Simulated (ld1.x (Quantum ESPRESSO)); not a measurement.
# Pseudopotential generation for curium: PAW, PBEsol

Aim: build the potential from the settings below, then test how well it stands in for the atom: other configurations, scattering, ghost states and the plane-wave cutoff that it needs.

Method: ld1.x (Quantum ESPRESSO) 7.5, PBEsol, scalar-relativistic.

## (1) Starting point

Typed settings, in words:

```
element                 : curium (Cm, Z = 96)
type                    : PAW
frozen core             : [Xe] 4f14 5d10
valence charge          : 18
reference configuration : 5f7 6s2 6p6 6d1 7s2 7p0
partial waves           : 6s (bound): rcut 2.15, rcutus 2.35 bohr; 7s (bound): rcut 2.15, rcutus 2.35 bohr; 6p (bound): rcut 2.25, rcutus 2.90 bohr; 7p (bound, empty): rcut 2.25, rcutus 2.90 bohr; 6d (bound): rcut 2.85, rcutus 3.50 bohr; 6d channel at 2.55 Ry: rcut 2.85, rcutus 3.50 bohr; 5f (bound): rcut 1.40, rcutus 1.85 bohr; 5f channel at 3.4 Ry: rcut 1.40, rcutus 1.85 bohr
local potential         : all-electron potential smoothed inside 2.50 bohr (lloc = -1)
core correction         : not asked for
augmentation charge     : BG, radius 1.50 bohr
```

An earlier all-electron run gives the scale for the radii.

All-electron outer shells of the reference configuration (PBEsol, scalar-relativistic, ld1.x):

```json
{"shell": "5p", "level (eV)": "-247.39", "outermost node (bohr)": "0.38", "outermost maximum (bohr)": "0.65"}
{"shell": "5d", "level (eV)": "-120.98", "outermost node (bohr)": "0.40", "outermost maximum (bohr)": "0.73"}
{"shell": "6s", "level (eV)": "-56.11", "outermost node (bohr)": "0.72", "outermost maximum (bohr)": "1.23"}
{"shell": "6p", "level (eV)": "-25.98", "outermost node (bohr)": "0.82", "outermost maximum (bohr)": "1.49"}
{"shell": "5f", "level (eV)": "-6.81", "outermost node (bohr)": "0.40", "outermost maximum (bohr)": "0.91"}
{"shell": "7s", "level (eV)": "-4.56", "outermost node (bohr)": "1.60", "outermost maximum (bohr)": "3.23"}
{"shell": "6d", "level (eV)": "-2.03", "outermost node (bohr)": "0.98", "outermost maximum (bohr)": "2.25"}
{"shell": "7p", "level (eV)": "-1.08", "outermost node (bohr)": "2.06", "outermost maximum (bohr)": "4.76"}
```

## (2) The generation run

Contents of Cm.in:

```
 &input
   title='Cm', zed=96., rel=1, dft='PBESOL', iswitch=3,
   config='[Rn] 5f7 6d1 7s2 7p0',
   nld=4, rlderiv=3.80, eminld=-6.0, emaxld=5.0, deld=0.02
 /
 &inputp
   pseudotype=3, lpaw=.true., tm=.true., lloc=-1, rcloc=2.50,
   nlcc=.false.,
   which_augfun='BG', rmatch_augfun=1.50,
   file_pseudopw='Cm.UPF', file_wfcaegen='ae.wfc', file_wfcncgen='nc.wfc', file_beta='beta', file_chi='chi', file_wfcusgen='us.wfc'
 /
8
6S  1  0   2.00   0.00  2.15  2.35  0.0
7S  2  0   2.00   0.00  2.15  2.35  0.0
6P  2  1   6.00   0.00  2.25  2.90  0.0
7P  3  1   0.00   0.00  2.25  2.90  0.0
6D  3  2   1.00   0.00  2.85  3.50  0.0
6D  3  2   0.00   2.55  2.85  3.50  0.0
5F  4  3   7.00   0.00  1.40  1.85  0.0
5F  4  3   0.00   3.40  1.40  1.85  0.0
 &test
   configts(1)='5f7 6s2 6p6 6d1 7s2 7p0'
 /
```

Command:

```sh
ld1.x < Cm.in > Cm.out
```

Output in Cm.out (without the banner and most projector matrices):

```text
     Program LD1 v.7.5
     --------------------------- All-electron run ----------------------------

     Cm
     scalar relativistic calculation

     atomic number is 96.00
     dft =PBESOL   lsd =0 sic =0 latt =0  beta=0.20 tr2=1.0E-14
     Exchange-correlation= PBESOL
                           (   1   4  10   8   0   0   0)
     mesh =1295 r(mesh) = 100.54967 a.u. xmin = -7.00 dx = 0.01250
     1 Ry =  13.60569312 eV, c = 137.03599908

     n l     nl                  e(Ry)          e(Ha)          e(eV)
     1 0     1S 1( 2.00)     -9477.2735     -4738.6367   -128944.8743
     2 0     2S 1( 2.00)     -1801.6485      -900.8243    -24512.6771
     2 1     2P 1( 6.00)     -1471.5662      -735.7831    -20021.6783
     3 0     3S 1( 2.00)      -461.2860      -230.6430     -6276.1163
     3 1     3P 1( 6.00)      -370.6799      -185.3400     -5043.3570
     4 0     4S 1( 2.00)      -120.6383       -60.3191     -1641.3671
     4 1     4P 1( 6.00)       -91.1219       -45.5609     -1239.7766
     3 2     3D 1(10.00)      -297.6496      -148.8248     -4049.7289
     5 0     5S 1( 2.00)       -27.5107       -13.7554      -374.3027
     5 1     5P 1( 6.00)       -18.1828        -9.0914      -247.3902
     4 2     4D 1(10.00)       -63.3572       -31.6786      -862.0183
     6 0     6S 1( 2.00)        -4.1240        -2.0620       -56.1099
     5 2     5D 1(10.00)        -8.8917        -4.4459      -120.9781
     4 3     4F 1(14.00)       -34.5700       -17.2850      -470.3491
     6 1     6P 1( 6.00)        -1.9092        -0.9546       -25.9759
     5 3     5F 1( 7.00)        -0.5004        -0.2502        -6.8079
     6 2     6D 1( 1.00)        -0.1493        -0.0747        -2.0316
     7 0     7S 1( 2.00)        -0.3350        -0.1675        -4.5577
     7 1     7P 1( 0.00)        -0.0795        -0.0398        -1.0823

     final scf error:  4.9E-15 reached in  29 iterations

     Etot =  -62436.475993 Ry,  -31218.237997 Ha, -849491.532048 eV

     Ekin =   75004.784874 Ry,   37502.392437 Ha, 1020492.085748 eV
     Encl = -159498.753441 Ry,  -79749.376721 Ha,-2170091.092825 eV
     Eh   =   23062.797277 Ry,   11531.398639 Ha,  313785.342313 eV
     Exc  =   -1005.304703 Ry,    -502.652352 Ha,  -13677.867284 eV

     normalization and overlap integrals

     s(1S/1S) =  1.000000  <r> =   0.0128  <r2> =    0.0002  r(max) =   0.0075
     s(2S/2S) =  1.000000  <r> =   0.0536  <r2> =    0.0034  r(max) =   0.0450
     s(2P/2P) =  1.000000  <r> =   0.0507  <r2> =    0.0031  r(max) =   0.0392
     s(3S/3S) =  1.000000  <r> =   0.1386  <r2> =    0.0220  r(max) =   0.1285
     s(3P/3P) =  1.000000  <r> =   0.1439  <r2> =    0.0241  r(max) =   0.1318
     s(4S/4S) =  1.000000  <r> =   0.2987  <r2> =    0.1006  r(max) =   0.2860
     s(4P/4P) =  1.000000  <r> =   0.3239  <r2> =    0.1190  r(max) =   0.3082
     s(3D/3D) =  1.000000  <r> =   0.1312  <r2> =    0.0201  r(max) =   0.1079
     s(5S/5S) =  1.000000  <r> =   0.6126  <r2> =    0.4194  r(max) =   0.5831
     s(5P/5P) =  1.000000  <r> =   0.6923  <r2> =    0.5377  r(max) =   0.6526
     s(4D/4D) =  1.000000  <r> =   0.3352  <r2> =    0.1291  r(max) =   0.3082
     s(6S/6S) =  1.000000  <r> =   1.3429  <r2> =    2.0150  r(max) =   1.2345
     s(5D/5D) =  1.000000  <r> =   0.8044  <r2> =    0.7346  r(max) =   0.7303
     s(4F/4F) =  1.000000  <r> =   0.3275  <r2> =    0.1250  r(max) =   0.2653
     s(6P/6P) =  1.000000  <r> =   1.6820  <r2> =    3.1907  r(max) =   1.4891
     s(5F/5F) =  1.000000  <r> =   1.2311  <r2> =    1.8773  r(max) =   0.9145
     s(6D/6D) =  1.000000  <r> =   3.1857  <r2> =   12.4097  r(max) =   2.2494
     s(7S/7S) =  1.000000  <r> =   3.8077  <r2> =   16.4312  r(max) =   3.2322
     s(7P/7P) =  1.000000  <r> =   5.9176  <r2> =   40.5997  r(max) =   4.7619

     ------------------------ End of All-electron run ------------------------

     --------------------- Generating PAW atomic setup --------------------

      Generating local potential from pseudized AE potential:
      Matching radius rcloc =   2.5000

      Local pseudo, rcloc= 2.486 Estimated cut-off energy=     4.08 Ry

      Computing core charge for PAW:

       r > 0.95 : true rho core
       r < 0.95 : rho core = a sin(br)/r    a=  36.99  b=   2.77

      Integrated core pseudo-charge :  16.99
      Wfc-us  6S rcutus= 2.365  Estimated cut-off energy=    10.24 Ry
      Wfc-us  7S rcutus= 2.365  Estimated cut-off energy=    20.70 Ry
      Wfc-us  6P rcutus= 2.888  Estimated cut-off energy=    10.46 Ry
      Wfc-us  7P rcutus= 2.888  Estimated cut-off energy=    19.47 Ry
      Wfc-us  6D rcutus= 3.528  Estimated cut-off energy=     9.25 Ry
      Wfc-us  6D rcutus= 3.528  Estimated cut-off energy=     9.90 Ry
      Wfc-us  5F rcutus= 1.842  Estimated cut-off energy=    47.26 Ry
      Wfc-us  5F rcutus= 1.842  Estimated cut-off energy=    41.57 Ry

     Required augmentation: BG   radius:    1.500000
     Message from routine us2paw:
     WARNING: using Bloechl style augmentation functions is not a good idea, as analytical overlap are not implemented in pwscf: use BESSEL or GAUSS instead.
     Message from routine us2paw:
     WARNING: using Bloechl style augmentation functions is not a good idea, as analytical overlap are not implemented in pwscf: use BESSEL or GAUSS instead.
     Message from routine us2paw:
     WARNING: using Bloechl style augmentation functions is not a good idea, as analytical overlap are not implemented in pwscf: use BESSEL or GAUSS instead.
     Message from routine us2paw:
     WARNING: using Bloechl style augmentation functions is not a good idea, as analytical overlap are not implemented in pwscf: use BESSEL or GAUSS instead.
     [... 1 repeated line left out ...]
     WARNING: using Bloechl style augmentation functions is not a good idea, as analytical overlap are not implemented in pwscf: use BESSEL or GAUSS instead.
     [... 1 repeated line left out ...]
     WARNING: using Bloechl style augmentation functions is not a good idea, as analytical overlap are not implemented in pwscf: use BESSEL or GAUSS instead.
     [... 1 repeated line left out ...]
     WARNING: using Bloechl style augmentation functions is not a good idea, as analytical overlap are not implemented in pwscf: use BESSEL or GAUSS instead.
     [... 1 repeated line left out ...]
     WARNING: using Bloechl style augmentation functions is not a good idea, as analytical overlap are not implemented in pwscf: use BESSEL or GAUSS instead.
     [... 1 repeated line left out ...]
     WARNING: using Bloechl style augmentation functions is not a good idea, as analytical overlap are not implemented in pwscf: use BESSEL or GAUSS instead.
     [... 1 repeated line left out ...]
     WARNING: using Bloechl style augmentation functions is not a good idea, as analytical overlap are not implemented in pwscf: use BESSEL or GAUSS instead.
     [... 1 repeated line left out ...]
     WARNING: using Bloechl style augmentation functions is not a good idea, as analytical overlap are not implemented in pwscf: use BESSEL or GAUSS instead.
     [... 1 repeated line left out ...]
     WARNING: using Bloechl style augmentation functions is not a good idea, as analytical overlap are not implemented in pwscf: use BESSEL or GAUSS instead.
     [... 1 repeated line left out ...]
     WARNING: using Bloechl style augmentation functions is not a good idea, as analytical overlap are not implemented in pwscf: use BESSEL or GAUSS instead.
     [... 1 repeated line left out ...]
     WARNING: using Bloechl style augmentation functions is not a good idea, as analytical overlap are not implemented in pwscf: use BESSEL or GAUSS instead.
     [... 1 repeated line left out ...]
     WARNING: using Bloechl style augmentation functions is not a good idea, as analytical overlap are not implemented in pwscf: use BESSEL or GAUSS instead.
     [... 1 repeated line left out ...]
     WARNING: using Bloechl style augmentation functions is not a good idea, as analytical overlap are not implemented in pwscf: use BESSEL or GAUSS instead.
     [... 1 repeated line left out ...]
     WARNING: using Bloechl style augmentation functions is not a good idea, as analytical overlap are not implemented in pwscf: use BESSEL or GAUSS instead.
     [... 1 repeated line left out ...]
     WARNING: using Bloechl style augmentation functions is not a good idea, as analytical overlap are not implemented in pwscf: use BESSEL or GAUSS instead.
     [... 1 repeated line left out ...]
     WARNING: using Bloechl style augmentation functions is not a good idea, as analytical overlap are not implemented in pwscf: use BESSEL or GAUSS instead.
     [... 1 repeated line left out ...]
     WARNING: using Bloechl style augmentation functions is not a good idea, as analytical overlap are not implemented in pwscf: use BESSEL or GAUSS instead.
     [... 1 repeated line left out ...]
     WARNING: using Bloechl style augmentation functions is not a good idea, as analytical overlap are not implemented in pwscf: use BESSEL or GAUSS instead.
     [... 1 repeated line left out ...]
     WARNING: using Bloechl style augmentation functions is not a good idea, as analytical overlap are not implemented in pwscf: use BESSEL or GAUSS instead.
     [... 1 repeated line left out ...]
     WARNING: using Bloechl style augmentation functions is not a good idea, as analytical overlap are not implemented in pwscf: use BESSEL or GAUSS instead.
     [... 1 repeated line left out ...]
     WARNING: using Bloechl style augmentation functions is not a good idea, as analytical overlap are not implemented in pwscf: use BESSEL or GAUSS instead.
     [... 1 repeated line left out ...]
     WARNING: using Bloechl style augmentation functions is not a good idea, as analytical overlap are not implemented in pwscf: use BESSEL or GAUSS instead.
     [... 1 repeated line left out ...]
     WARNING: using Bloechl style augmentation functions is not a good idea, as analytical overlap are not implemented in pwscf: use BESSEL or GAUSS instead.
     [... 1 repeated line left out ...]
     WARNING: using Bloechl style augmentation functions is not a good idea, as analytical overlap are not implemented in pwscf: use BESSEL or GAUSS instead.
     [... 1 repeated line left out ...]
     WARNING: using Bloechl style augmentation functions is not a good idea, as analytical overlap are not implemented in pwscf: use BESSEL or GAUSS instead.
     [... 1 repeated line left out ...]
     WARNING: using Bloechl style augmentation functions is not a good idea, as analytical overlap are not implemented in pwscf: use BESSEL or GAUSS instead.
     Gaussians generated with zeta:    14.694444

     Estimated PAW energy =-1166.447989 Ryd

     The PAW screened D coefficients
     2.72554     2.65478     0.00000     0.00000     0.00000     0.00000
     0.00000     0.00000
     2.65478     1.47754     0.00000     0.00000     0.00000     0.00000
     0.00000     0.00000
     0.00000     0.00000    -0.40166     0.63168     0.00000     0.00000
     0.00000     0.00000
     0.00000     0.00000     0.63168     0.31415     0.00000     0.00000
     0.00000     0.00000
     0.00000     0.00000     0.00000     0.00000    -0.01283     0.05034
     0.00000     0.00000
     0.00000     0.00000     0.00000     0.00000     0.05034     0.34311
     0.00000     0.00000
     0.00000     0.00000     0.00000     0.00000     0.00000     0.00000
    -2.46714     0.07409
     0.00000     0.00000     0.00000     0.00000     0.00000     0.00000
     0.07409     0.65657

     The PAW descreened D coefficients (US)
    -4.06730    -5.67353     0.00000     0.00000     0.00000     0.00000
     0.00000     0.00000
    -5.67353    -4.53295     0.00000     0.00000     0.00000     0.00000
     0.00000     0.00000
     0.00000     0.00000     6.39712    -4.11402     0.00000     0.00000
     0.00000     0.00000
     0.00000     0.00000    -4.11402    -4.51073     0.00000     0.00000
     0.00000     0.00000
     0.00000     0.00000     0.00000     0.00000     3.80791     4.84599
     0.00000     0.00000
     0.00000     0.00000     0.00000     0.00000     4.84599     2.75704
     0.00000     0.00000
     0.00000     0.00000     0.00000     0.00000     0.00000     0.00000
     9.54272     7.52866
     0.00000     0.00000     0.00000     0.00000     0.00000     0.00000
     7.52866     4.41385

     ------------------- End of pseudopotential generation -------------------

     [... the all-electron block is printed once more ...]


     Computing logarithmic derivative in   3.77886
     Computing logarithmic derivative in   3.77886
     Computing the partial wave expansion
     R is outside the sphere for l=    0 j= 0.00
     R is outside the sphere for l=    0 j= 0.00
     R is outside the sphere for l=    1 j= 0.00
     R is outside the sphere for l=    1 j= 0.00
     R is outside the sphere for l=    2 j= 0.00
     R is outside the sphere for l=    2 j= 0.00
     R is outside the sphere for l=    3 j= 0.00
     R is outside the sphere for l=    3 j= 0.00

     ---------------------- Testing the pseudopotential ----------------------

     Cm
     scalar relativistic calculation

     atomic number is 96.00   valence charge is 18.00
     dft = SLA  PW   PSX  PSC   lsd =0 sic =0 latt =0  beta=0.20 tr2=1.0E-14
     mesh =1295 r(mesh) = 100.54967 xmin = -7.00 dx = 0.01250

     n l     nl             e AE (Ry)        e PS (Ry)    De AE-PS (Ry)
     4 3     5F   1( 7.00)       -0.50037       -0.50038        0.00001
     1 0     6S   1( 2.00)       -4.12400       -4.12398       -0.00002
     2 1     6P   1( 6.00)       -1.90919       -1.90919       -0.00000
     3 2     6D   1( 1.00)       -0.14932       -0.14932       -0.00000
     2 0     7S   1( 2.00)       -0.33498       -0.33497       -0.00001
     3 1     7P   1( 0.00)       -0.07955       -0.07954       -0.00001

     eps = 8.0E-16  iter = 12

     Etot =  -62436.475993 Ry,  -31218.237997 Ha, -849491.532048 eV
     Etotps = -1166.447988 Ry,    -583.223994 Ha,  -15870.333365 eV

     Ekin =     392.259670 Ry,     196.129835 Ha,    5336.964700 eV
     Encl =    -727.122781 Ry,    -363.561390 Ha,   -9893.009419 eV
     Ehrt =     173.719737 Ry,      86.859869 Ha,    2363.577436 eV
     Ecxc =   -1005.304615 Ry,    -502.652307 Ha,  -13677.866082 eV

     ---------------------- End of pseudopotential test ----------------------
```

Run time: 3.6 s. Hardware: 1 thread of Neoverse-V1, shared host. (Generation and the later configuration tests together.)

All-electron and pseudo partial waves u(r) = r·R(r), from the program's wave files:

```csv
r (bohr),5f AE,5f PS,7s AE,7s PS
0.175,-0.4573,0.0015,0.0584,0.2665
0.350,-0.1931,0.0214,-0.0356,0.4919
0.525,0.4518,0.0920,-0.1715,0.6435
0.700,0.8424,0.2304,0.0049,0.7039
0.875,0.9675,0.4148,0.1977,0.6727
1.050,0.9433,0.5891,0.2758,0.5655
1.225,0.8550,0.6936,0.2451,0.4081
1.400,0.7474,0.7025,0.1475,0.2292
1.575,0.6410,0.6367,0.0208,0.0540
1.750,0.5443,0.5445,-0.1097,-0.1013
1.925,0.4600,0.4600,-0.2296,-0.2299
2.100,0.3880,0.3880,-0.3322,-0.3331
2.275,0.3273,0.3273,-0.4153,-0.4154
2.450,0.2765,0.2765,-0.4794,-0.4794
2.625,0.2340,0.2340,-0.5262,-0.5262
2.800,0.1986,0.1986,-0.5582,-0.5582
2.975,0.1689,0.1689,-0.5774,-0.5774
3.150,0.1441,0.1441,-0.5862,-0.5862
3.325,0.1233,0.1233,-0.5863,-0.5863
3.500,0.1057,0.1057,-0.5793,-0.5793
3.675,0.0908,0.0908,-0.5668,-0.5668
3.850,0.0782,0.0782,-0.5500,-0.5500
4.025,0.0674,0.0674,-0.5298,-0.5298
4.200,0.0582,0.0582,-0.5072,-0.5072
4.375,0.0503,0.0503,-0.4829,-0.4829
4.550,0.0435,0.0435,-0.4574,-0.4574
```

[end of part 1 of 2]
